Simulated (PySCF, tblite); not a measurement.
**C₆H₁₀BBrO: geometry, infrared bands and NMR shifts**

Aim: predict the infrared bands and NMR shifts of C₆H₁₀BBrO (`C=C[C@H](OBBr)C(=C)C`).

Computed with tblite 0.8.0 and PySCF 2.14.0, with density-fitted response routines of our own, on a single molecule in the gas phase. Atoms count from 0, in the outputs and in this text.

### 1 Starting geometry

19 atoms, charge 0, multiplicity 1; geometry from: force field or distance geometry start.

Bonds of the start (Å): C0–C1 1.35, C1–C2 1.49, C2–O3 1.43, O3–B4 1.46, B4–Br5 2.01, C2–C6 1.52, C6–C7 1.34, C6–C8 1.51, C0–H9 1.08, C0–H10 1.08, C1–H11 1.09, C2–H12 1.11, B4–H13 1.19, C7–H14 1.09, C7–H15 1.09, C8–H16 1.11, C8–H17 1.12, C8–H18 1.10.

### 2 Relaxing the molecule with GFN2-xTB

Job settings and geometry (Å):

```
{"job": {"kind": "relax", "xc": "GFN2-xTB", "basis": "xTB"}, "charge": 0, "multiplicity": 1}
C      2.167400    -0.609700     1.350500
C      1.195000     0.329400     1.357800
C      0.379500     0.625400     0.148600
O     -0.405500     1.793900     0.397200
B     -0.800800     2.437300    -0.851500
Br    -2.570700     2.019600    -1.704300
C     -0.530600    -0.554500    -0.172500
C     -1.508000    -0.905200     0.679900
C     -0.331900    -1.347500    -1.436300
H      2.361300    -1.180500     0.456600
H      2.740100    -0.802500     2.243300
H      1.021600     0.878500     2.285800
H      1.096800     0.803500    -0.673800
H     -0.102200     3.268000    -1.337400
H     -2.165800    -1.743900     0.456200
H     -1.684300    -0.358100     1.608600
H      0.507100    -0.941300    -2.035200
H     -1.260600    -1.301500    -2.054000
H     -0.118200    -2.401700    -1.185300
```

The run is started by

```console
$ OMP_NUM_THREADS=1 python probes_run.py task.json out
```

This one command runs all jobs of the session in turn.

Log:

```text
step      E/eV     max force
  0    -743.20077    3.373
  1    -743.47385    1.836
  2    -743.59761    1.813
  3    -743.65781    0.624
  4    -743.68967    0.302
  5    -743.69490    0.275
  6    -743.70845    0.268
  7    -743.71669    0.285
  8    -743.72492    0.219
  9    -743.73102    0.260
 10    -743.74062    0.320
 11    -743.75358    0.364
 12    -743.76809    0.323
 13    -743.78039    0.218
 14    -743.79125    0.217
 15    -743.80505    0.320
 16    -743.82668    0.442
 17    -743.84947    0.492
 18    -743.86711    0.374
 19    -743.89174    0.471
 20    -743.92542    0.590
 21    -743.95206    0.579
 22    -743.98868    0.552
 23    -744.02292    0.412
 24    -744.05263    0.439
 25    -744.08553    0.544
 26    -744.12119    0.524
 27    -744.15258    0.716
 28    -744.17592    0.511
 29    -744.20048    0.402
 30    -744.21854    0.282
 31    -744.23170    0.311
 32    -744.24544    0.307
 33    -744.25709    0.257
 34    -744.26544    0.219
 35    -744.27177    0.207
 36    -744.27814    0.225
 37    -744.28461    0.225
 38    -744.28967    0.175
 39    -744.29379    0.130
 40    -744.29822    0.193
 41    -744.30362    0.208
 42    -744.30928    0.177
 43    -744.31412    0.165
 44    -744.31794    0.189
 45    -744.32147    0.184
 46    -744.32479    0.135
 47    -744.32747    0.141
 48    -744.32979    0.147
 49    -744.33222    0.138
 50    -744.33480    0.142
 51    -744.33669    0.127
 52    -744.33797    0.081
 53    -744.33912    0.086
 54    -744.34048    0.099
 55    -744.34197    0.091
 56    -744.34339    0.085
 57    -744.34466    0.082
 58    -744.34597    0.092
 59    -744.34766    0.111
 60    -744.34995    0.117
 61    -744.35282    0.134
 62    -744.35623    0.154
 63    -744.36006    0.145
 64    -744.36379    0.120
 65    -744.36649    0.210
 66    -744.36895    0.138
 67    -744.37113    0.109
 68    -744.37356    0.071
 69    -744.37461    0.071
 70    -744.37606    0.065
 71    -744.37698    0.084
 72    -744.37804    0.094
 73    -744.37959    0.122
 74    -744.38163    0.120
 75    -744.38402    0.161
 76    -744.38667    0.146
 77    -744.38987    0.122
 78    -744.39234    0.124
 79    -744.39454    0.115
 80    -744.39652    0.108
 81    -744.39862    0.105
 82    -744.40122    0.129
 83    -744.40086    0.234
 84    -744.40560    0.211
 85    -744.40854    0.142
 86    -744.41188    0.110
 87    -744.42069    0.248
 88    -744.42625    0.222
 89    -744.43259    0.307
 90    -744.43958    0.148
 91    -744.44377    0.354
 92    -744.44733    0.210
 93    -744.45043    0.223
 94    -744.45276    0.100
 95    -744.45569    0.085
 96    -744.45994    0.099
 97    -744.46218    0.119
 98    -744.46503    0.152
 99    -744.46827    0.138
100    -744.47241    0.158
101    -744.47779    0.169
102    -744.47398    0.488
103    -744.48549    0.165
104    -744.48841    0.119
105    -744.49269    0.117
106    -744.49487    0.102
107    -744.49833    0.085
108    -744.50134    0.102
109    -744.50336    0.124
110    -744.50529    0.120
111    -744.50837    0.145
112    -744.51102    0.121
113    -744.51330    0.132
114    -744.51578    0.089
115    -744.51783    0.088
116    -744.51994    0.090
117    -744.52216    0.085
118    -744.52425    0.173
119    -744.52597    0.114
120    -744.52805    0.137
121    -744.53128    0.126
122    -744.53463    0.133
123    -744.53929    0.125
124    -744.54253    0.136
125    -744.54506    0.131
126    -744.54777    0.116
127    -744.54970    0.094
128    -744.55168    0.120
129    -744.55379    0.111
130    -744.55609    0.094
131    -744.55761    0.100
132    -744.55977    0.084
133    -744.56115    0.078
134    -744.56214    0.090
135    -744.56280    0.091
136    -744.56366    0.083
137    -744.56475    0.083
138    -744.56574    0.068
139    -744.56652    0.066
140    -744.56759    0.060
141    -744.56849    0.065
142    -744.56915    0.060
143    -744.56966    0.048
144    -744.57024    0.069
145    -744.57097    0.098
146    -744.57191    0.084
147    -744.57292    0.105
148    -744.57428    0.076
149    -744.57572    0.080
150    -744.57658    0.064
151    -744.57704    0.057
152    -744.57739    0.048
153    -744.57766    0.039
154    -744.57794    0.052
155    -744.57823    0.039
156    -744.57858    0.039
157    -744.57885    0.047
158    -744.57947    0.055
159    -744.58029    0.069
160    -744.58141    0.080
161    -744.58263    0.082
162    -744.58397    0.095
163    -744.58523    0.087
164    -744.58621    0.082
165    -744.58695    0.066
166    -744.58764    0.055
167    -744.58862    0.065
168    -744.58967    0.064
169    -744.59082    0.061
170    -744.59173    0.046
171    -744.59210    0.039
172    -744.59259    0.042
173    -744.59282    0.039
174    -744.59303    0.032
175    -744.59329    0.024
176    -744.59351    0.031
177    -744.59369    0.032
178    -744.59386    0.029
179    -744.59400    0.024
180    -744.59410    0.023
181    -744.59417    0.017
182    -744.59422    0.016
183    -744.59426    0.017
184    -744.59430    0.018
185    -744.59435    0.018
186    -744.59439    0.019
187    -744.59444    0.017
188    -744.59449    0.016
189    -744.59458    0.024
190    -744.59470    0.032
191    -744.59489    0.033
192    -744.59508    0.033
193    -744.59526    0.029
194    -744.59544    0.035
195    -744.59564    0.044
196    -744.59588    0.043
197    -744.59618    0.037
198    -744.59653    0.038
199    -744.59684    0.043
200    -744.59713    0.057
201    -744.59737    0.034
202    -744.59752    0.036
203    -744.59763    0.016
204    -744.59768    0.023
205    -744.59770    0.010
```

Hardware: 1 thread of Arm Neoverse V1, shared host.

The steps of the relaxation: (not every step is listed)

```csv
step,energy from step 0 (eV),largest force (eV/Å)
0,0.0000,3.3729
1,-0.2731,1.8362
2,-0.3968,1.8130
3,-0.4570,0.6242
4,-0.4889,0.3020
5,-0.4941,0.2748
6,-0.5077,0.2677
7,-0.5159,0.2846
8,-0.5241,0.2190
27,-0.9518,0.7158
46,-1.1240,0.1353
65,-1.1657,0.2098
84,-1.2048,0.2114
103,-1.2847,0.1654
122,-1.3339,0.1334
141,-1.3677,0.0648
160,-1.3806,0.0795
179,-1.3932,0.0240
198,-1.3958,0.0380
200,-1.3964,0.0570
201,-1.3966,0.0337
202,-1.3967,0.0355
203,-1.3969,0.0163
204,-1.3969,0.0228
205,-1.3969,0.0095
```

Distances of close pairs at the start and the end, largest changes first:

```csv
bond,before (Å),after (Å),change (Å)
O3–B4,1.459,1.308,-0.151
B4–Br5,2.009,1.898,-0.111
C0–C1,1.352,1.319,-0.033
C8–H17,1.116,1.086,-0.030
C6–C7,1.343,1.323,-0.021
B4–H13,1.189,1.171,-0.018
C8–H16,1.108,1.090,-0.018
C8–H18,1.105,1.089,-0.015
```

The next job starts from the end point, and lists it.

### 3 Infrared spectrum with GFN2-xTB

Job settings and geometry (Å):

```
{"job": {"kind": "ir", "xc": "GFN2-xTB", "basis": "xTB"}, "charge": 0, "multiplicity": 1}
C      2.405765    -0.469649     1.115282
C      1.191520     0.033498     1.224758
C      0.353971     0.461746     0.052569
O     -0.200666     1.744180     0.334267
B     -0.719216     2.572737    -0.535000
Br    -0.780477     2.191500    -2.392913
C     -0.736135    -0.573130    -0.174277
C     -1.892241    -0.503778     0.464808
C     -0.381935    -1.649350    -1.148760
H      2.892790    -0.582823     0.160200
H      2.963390    -0.793396     1.976798
H      0.706417     0.150103     2.183268
H      0.976037     0.526902    -0.850942
H     -1.144708     3.592413    -0.148000
H     -2.666919    -1.234262     0.307541
H     -2.114993     0.291407     1.157219
H     -0.268458    -1.225660    -2.146803
H     -1.156577    -2.409914    -1.177572
H      0.562629    -2.113277    -0.867998
```

Log:

```text
mode    cm-1     km/mol
  1      25.1      1.30
  2      41.9      0.69
  3      66.5      0.24
  4      89.2      3.34
  5     163.3      1.21
  6     180.4      3.99
  7     210.3      2.11
  8     228.0      2.23
  9     338.0      5.68
 10     376.0      2.06
 11     391.9      2.14
 12     454.6      5.36
 13     528.9      9.49
 14     544.6      5.39
 15     644.8     10.37
 16     658.1     21.14
 17     711.2     44.66
 18     718.2     44.21
 19     872.6      3.02
 20     900.1      8.56
 21     902.7     26.17
 22     938.3      5.09
 23     971.4     17.63
 24     985.0      5.69
 25    1016.7     28.18
 26    1025.6     15.93
 27    1046.1      1.13
 28    1081.0    132.97
 29    1134.1      5.76
 30    1208.5      8.36
 31    1251.3      5.32
 32    1277.3      8.54
 33    1311.6     60.65
 34    1341.5    415.29
 35    1394.8     11.39
 36    1410.9      3.42
 37    1415.1      5.28
 38    1472.8      4.97
 39    1478.2      4.48
 40    1711.3     13.21
 41    1725.7     14.18
 42    2641.8    107.05
 43    2887.2     31.40
 44    3004.5     17.77
 45    3018.9     15.62
 46    3057.6     18.14
 47    3081.2     10.06
 48    3100.2     15.54
 49    3104.1     12.27
 50    3130.7     30.62
 51    3133.0     37.60
```

Which atoms move in the most intense modes:

```csv
cm⁻¹,km/mol,atoms
711,44.7,"H13 27 %, H14 26 %, H15 21 %, B4 11 %"
718,44.2,"H13 43 %, H14 18 %, B4 17 %, H15 13 %"
1081,133.0,"H13 61 %, C2 13 %, O3 13 %"
1312,60.6,"H12 62 %, C2 12 %"
1342,415.3,"B4 48 %, O3 42 %"
2642,107.0,H13 92 %
2887,31.4,H12 93 %
3133,37.6,"H10 71 %, H9 16 %"
```

### 4 NMR shieldings: PBE0/pcSseg-1

The job, as its differences from that of step 3:

```diff
@@ -1,2 +1,2 @@
-{"job": {"kind": "ir", "xc": "GFN2-xTB", "basis": "xTB"}, "charge": 0, "multiplicity": 1}
+{"job": {"kind": "nmr", "xc": "PBE0", "basis": "pcSseg-1"}, "charge": 0, "multiplicity": 1}
 C      2.405765    -0.469649     1.115282
```

Method: GIAO PBE0/pcSseg-1 NMR shielding, non-relativistic, gas phase.

Log:

```text
coarse grid: 73496 points
cycle   1  E = -2907.8062617266  dE = -1.298e-02  |g| = 9.372e-01  |ddm| = 3.963e+00
cycle   2  E = -2907.7191519417  dE =  8.711e-02  |g| = 1.020e+00  |ddm| = 1.119e+00
cycle   3  E = -2907.8858021820  dE = -1.667e-01  |g| = 3.005e-01  |ddm| = 8.754e-01
cycle   4  E = -2907.9009008206  dE = -1.510e-02  |g| = 6.595e-02  |ddm| = 2.394e-01
cycle   5  E = -2907.9018120154  dE = -9.112e-04  |g| = 1.798e-02  |ddm| = 6.772e-02
cycle   6  E = -2907.9018764800  dE = -6.446e-05  |g| = 7.223e-03  |ddm| = 1.891e-02
cycle   7  E = -2907.9018891694  dE = -1.269e-05  |g| = 1.375e-03  |ddm| = 6.881e-03
cycle   8  E = -2907.9018895228  dE = -3.534e-07  |g| = 5.523e-04  |ddm| = 1.385e-03
final grid: 156464 points
cycle   9  E = -2907.9019073318  dE =  1.279e-08  |g| = 9.326e-04  |ddm| = 3.555e-03
cycle  10  E = -2907.9019068952  dE =  4.366e-07  |g| = 1.619e-03  |ddm| = 2.004e-03
cycle  11  E = -2907.9019075410  dE = -6.458e-07  |g| = 1.189e-04  |ddm| = 1.312e-03
cycle  12  E = -2907.9019075442  dE = -3.161e-09  |g| = 1.135e-05  |ddm| = 1.206e-04
cycle  13  E = -2907.9019075442  dE = -1.637e-11  |g| = 9.303e-06  |ddm| = 1.824e-05
converged SCF energy = -2907.9019075442

GIAO shielding tensors (ppm)
atom      isotropic    diamagn.    paramagn.     s11        s22        s33       span
  0 C       65.742     254.257    -188.515    -43.141     77.337    163.030    206.172
  1 C       39.812     254.887    -215.075    -75.824     53.500    141.760    217.584
  2 C       99.698     246.219    -146.521     85.043     94.865    119.185     34.143
  3 O       95.586     395.739    -300.153    -72.998     83.446    276.310    349.308
  4 B       62.084     194.006    -131.921     39.484     54.613     92.157     52.673
  5 Br    2331.864    3126.871    -795.007   1748.327   2590.229   2657.035    908.708
  6 C       28.411     264.878    -236.467    -95.612     29.359    151.486    247.098
  7 C       68.482     253.520    -185.037    -39.655     81.810    163.292    202.948
  8 C      163.538     247.074     -83.536    146.149    158.170    186.293     40.144
  9 H       26.262      31.932      -5.670     22.698     25.313     30.773      8.075
 10 H       26.351      28.488      -2.137     23.851     25.028     30.174      6.322
 11 H       25.424      31.783      -6.359     23.246     24.429     28.598      5.352
 12 H       26.653      34.676      -8.022     23.985     25.588     30.387      6.402
 13 H       26.110      28.627      -2.517     21.996     24.806     31.527      9.530
 14 H       26.399      31.284      -4.885     23.518     25.311     30.369      6.851
 15 H       26.215      32.668      -6.452     22.264     25.122     31.260      8.996
 16 H       29.497      30.298      -0.800     24.818     29.667     34.007      9.189
 17 H       29.863      29.986      -0.124     25.668     27.966     35.954     10.286
 18 H       29.834      30.692      -0.858     25.463     29.224     34.814      9.351
```

Run time: 68 s. Hardware: 1 thread of Arm Neoverse V1, shared host; peak memory 1.1 GiB.

The references, computed at this level on geometries of the same kind, shield at (ppm): 1H TMS 31.72, 13C TMS 186.9, 17O H2O 336.1, 11B BF3·OEt2 100.1, 79Br HBr 2622. Their shielding less the atom's gives the shift. The references are single molecules in the gas phase, so shifts against H2O, NH3, PH3, H3PO4 or CFCl3 are not on the usual liquid scales and can be off by tens of ppm. Atoms listed in one row are averaged.

```csv
atoms,environment,σ (ppm),δ (ppm),δ scaled to CDCl3
C6,fully substituted alkene carbon,28.4,158.5,152.8
C1,alkene CH,39.8,147.1,141.7
C0,terminal =CH2 carbon,65.7,121.2,116.4
C7,terminal =CH2 carbon,68.5,118.4,113.7
C2,allylic sp3 CH bonded to O,99.7,87.2,83.2
C8,allylic methyl carbon,163.5,23.4,20.9
H11,hydrogen on an alkene CH,25.42,6.29,6.04
H13,"hydrogen on a boron bonded to Br, O",26.11,5.61,–
H15,hydrogen on a terminal =CH2 carbon,26.22,5.50,5.29
H9,hydrogen on a terminal =CH2 carbon,26.26,5.46,5.25
H10,hydrogen on a terminal =CH2 carbon,26.35,5.37,5.16
H14,hydrogen on a terminal =CH2 carbon,26.40,5.32,5.12
H12,hydrogen on an allylic sp3 CH bonded to O,26.65,5.06,4.88
"H16, H17, H18",hydrogen on an allylic methyl carbon,29.73,1.99,1.98
O3,"oxygen bonded to C, B",95.6,240.5,–
B4,"boron bonded to Br, O, H",62.1,38.0,–
Br5,bromine bonded to B,2332,290,–
```

The scaled column applies a straight-line fit of computed shieldings to shifts measured in CDCl3, with any fitted terms for Cl, Br or S neighbours (root-mean-square error 0.16 ppm for H, 1.9 ppm for C).

Charges from the same density, by scheme (e):

```csv
atoms,Mulliken,IAO,Hirshfeld,ESP fit
C0,-0.13,-0.32,-0.09,-0.36
C1,-0.14,-0.13,-0.04,-0.26
C2,0.13,0.08,0.05,0.44
O3,-0.45,-0.35,-0.14,-0.34
B4,0.40,0.14,0.16,0.23
Br5,-0.26,-0.07,-0.06,-0.16
C6,-0.44,0.02,0.01,0.17
C7,-0.04,-0.33,-0.11,-0.56
C8,-0.13,-0.43,-0.12,-0.52
```

Mayer bond orders: C0–C1 1.97, C1–C2 1.01, C2–O3 0.79, O3–B4 1.30, B4–Br5 1.04, C2–C6 0.99, C6–C7 1.97, C6–C8 1.05.

The fields below are evaluated on a grid from the run's orbitals.

Frontier orbitals at PBE0/pcSseg-1, with the share of their density that lies nearest to each atom:

```csv
orbital,energy (eV),lies on
HOMO,-7.42,"C6, C7 about 31 % each; C0 8 %; C1 6 %"
LUMO,-0.46,"C0, C1, C7 about 17 % each; C6 13 %"
```

ELF in a plane through or near 6 of the atoms.

Ten even steps from ' ' (0.00) to '@' (1.00):
```
                                                        
                                                        
                                                        
                                    --%%@@**..          
                ......        ..    ##@@@@@@%%..        
              ::++**++::    ==++==::##@@@@@@@@::        
        ::++++++**####==    **%%%%**::%%@@@@++          
      ..##@@@@**==%%##++++--**++++%%::..++::            
      ..**%%%%--**##**##%%::--##****==::..              
        ..--==++**##++****..==++..                      
            ..==++==::  --%%@@##==::                    
              ..        --++..::##**==                  
                  ::++++++%%@@**====--..                
                ..##@@##++++**--                        
                  ------**@@@@%%::                      
                      ..%%@@@@@@++                      
                        **@@@@@@::                      
                          ....                          
                                                        
                                                        
```
The map spans 12.1 Å across and 11.0 Å up, centred on the molecule. Atoms in the plane (x, y in Å): C0 (-2.5, 1.0), C2 (-0.1, 0.6), O3 (0.9, 1.5), C6 (0.3, -0.8), H13 (2.8, 2.6), H17 (0.1, -2.9).

On the surface of density 0.002 e/bohr³ the electrostatic potential runs from -0.84 V near O3 to 0.96 V near H9.

### 5 Outcome

| quantity | value |
| --- | --- |
| strongest single infrared mode (GFN2-xTB) | 1342 cm⁻¹, 415 km/mol |
| zero-point energy (GFN2-xTB) | 92.1 kcal/mol |
| 13C shifts against TMS (PBE0/pcSseg-1) | 158.5, 147.1, 121.2, 118.4, 87.2, 23.4 ppm |
| 1H shifts against TMS (PBE0/pcSseg-1, means over atoms taken as alike) | 6.29, 5.61, 5.50, 5.46, 5.37, 5.32, 5.06, 1.99 ppm |
| 17O shifts against H2O (PBE0/pcSseg-1) | 240.5 ppm |
| 11B shifts against BF3·OEt2 (PBE0/pcSseg-1) | 38.0 ppm |
| 79Br shifts against HBr (PBE0/pcSseg-1) | 290 ppm |
| surface potential, least and greatest | -0.84 V and 0.96 V |

**Reading.** The optimisation took 205 steps and gained 1.397 eV; among the close pairs (by a distance rule), O3–B4 changed most, from 1.459 to 1.308 Å. No mode is imaginary among the 51: a minimum at this level. The strongest single mode, at 1342 cm⁻¹, moves mainly B4 and O3. GFN2-xTB is a fitted tight-binding method: band positions and strengths are rough. Its intensities can rank the bands wrongly. The most deshielded hydrogen is H11 (hydrogen on an alkene CH), at 6.29 ppm: olefinic region. At PBE0/pcSseg-1: The largest span, 909 ppm, is at Br5, where the paramagnetic term is -795 ppm. At PBE0/pcSseg-1, counted by nearest atom on the grid, the HOMO lies on C6, C7 about 31 % each; C0 8 %, the LUMO on C0, C1, C7 about 17 % each; C6 13 %. Spin-orbit coupling is left out, which matters for shieldings and couplings at and beside the heavy atoms.
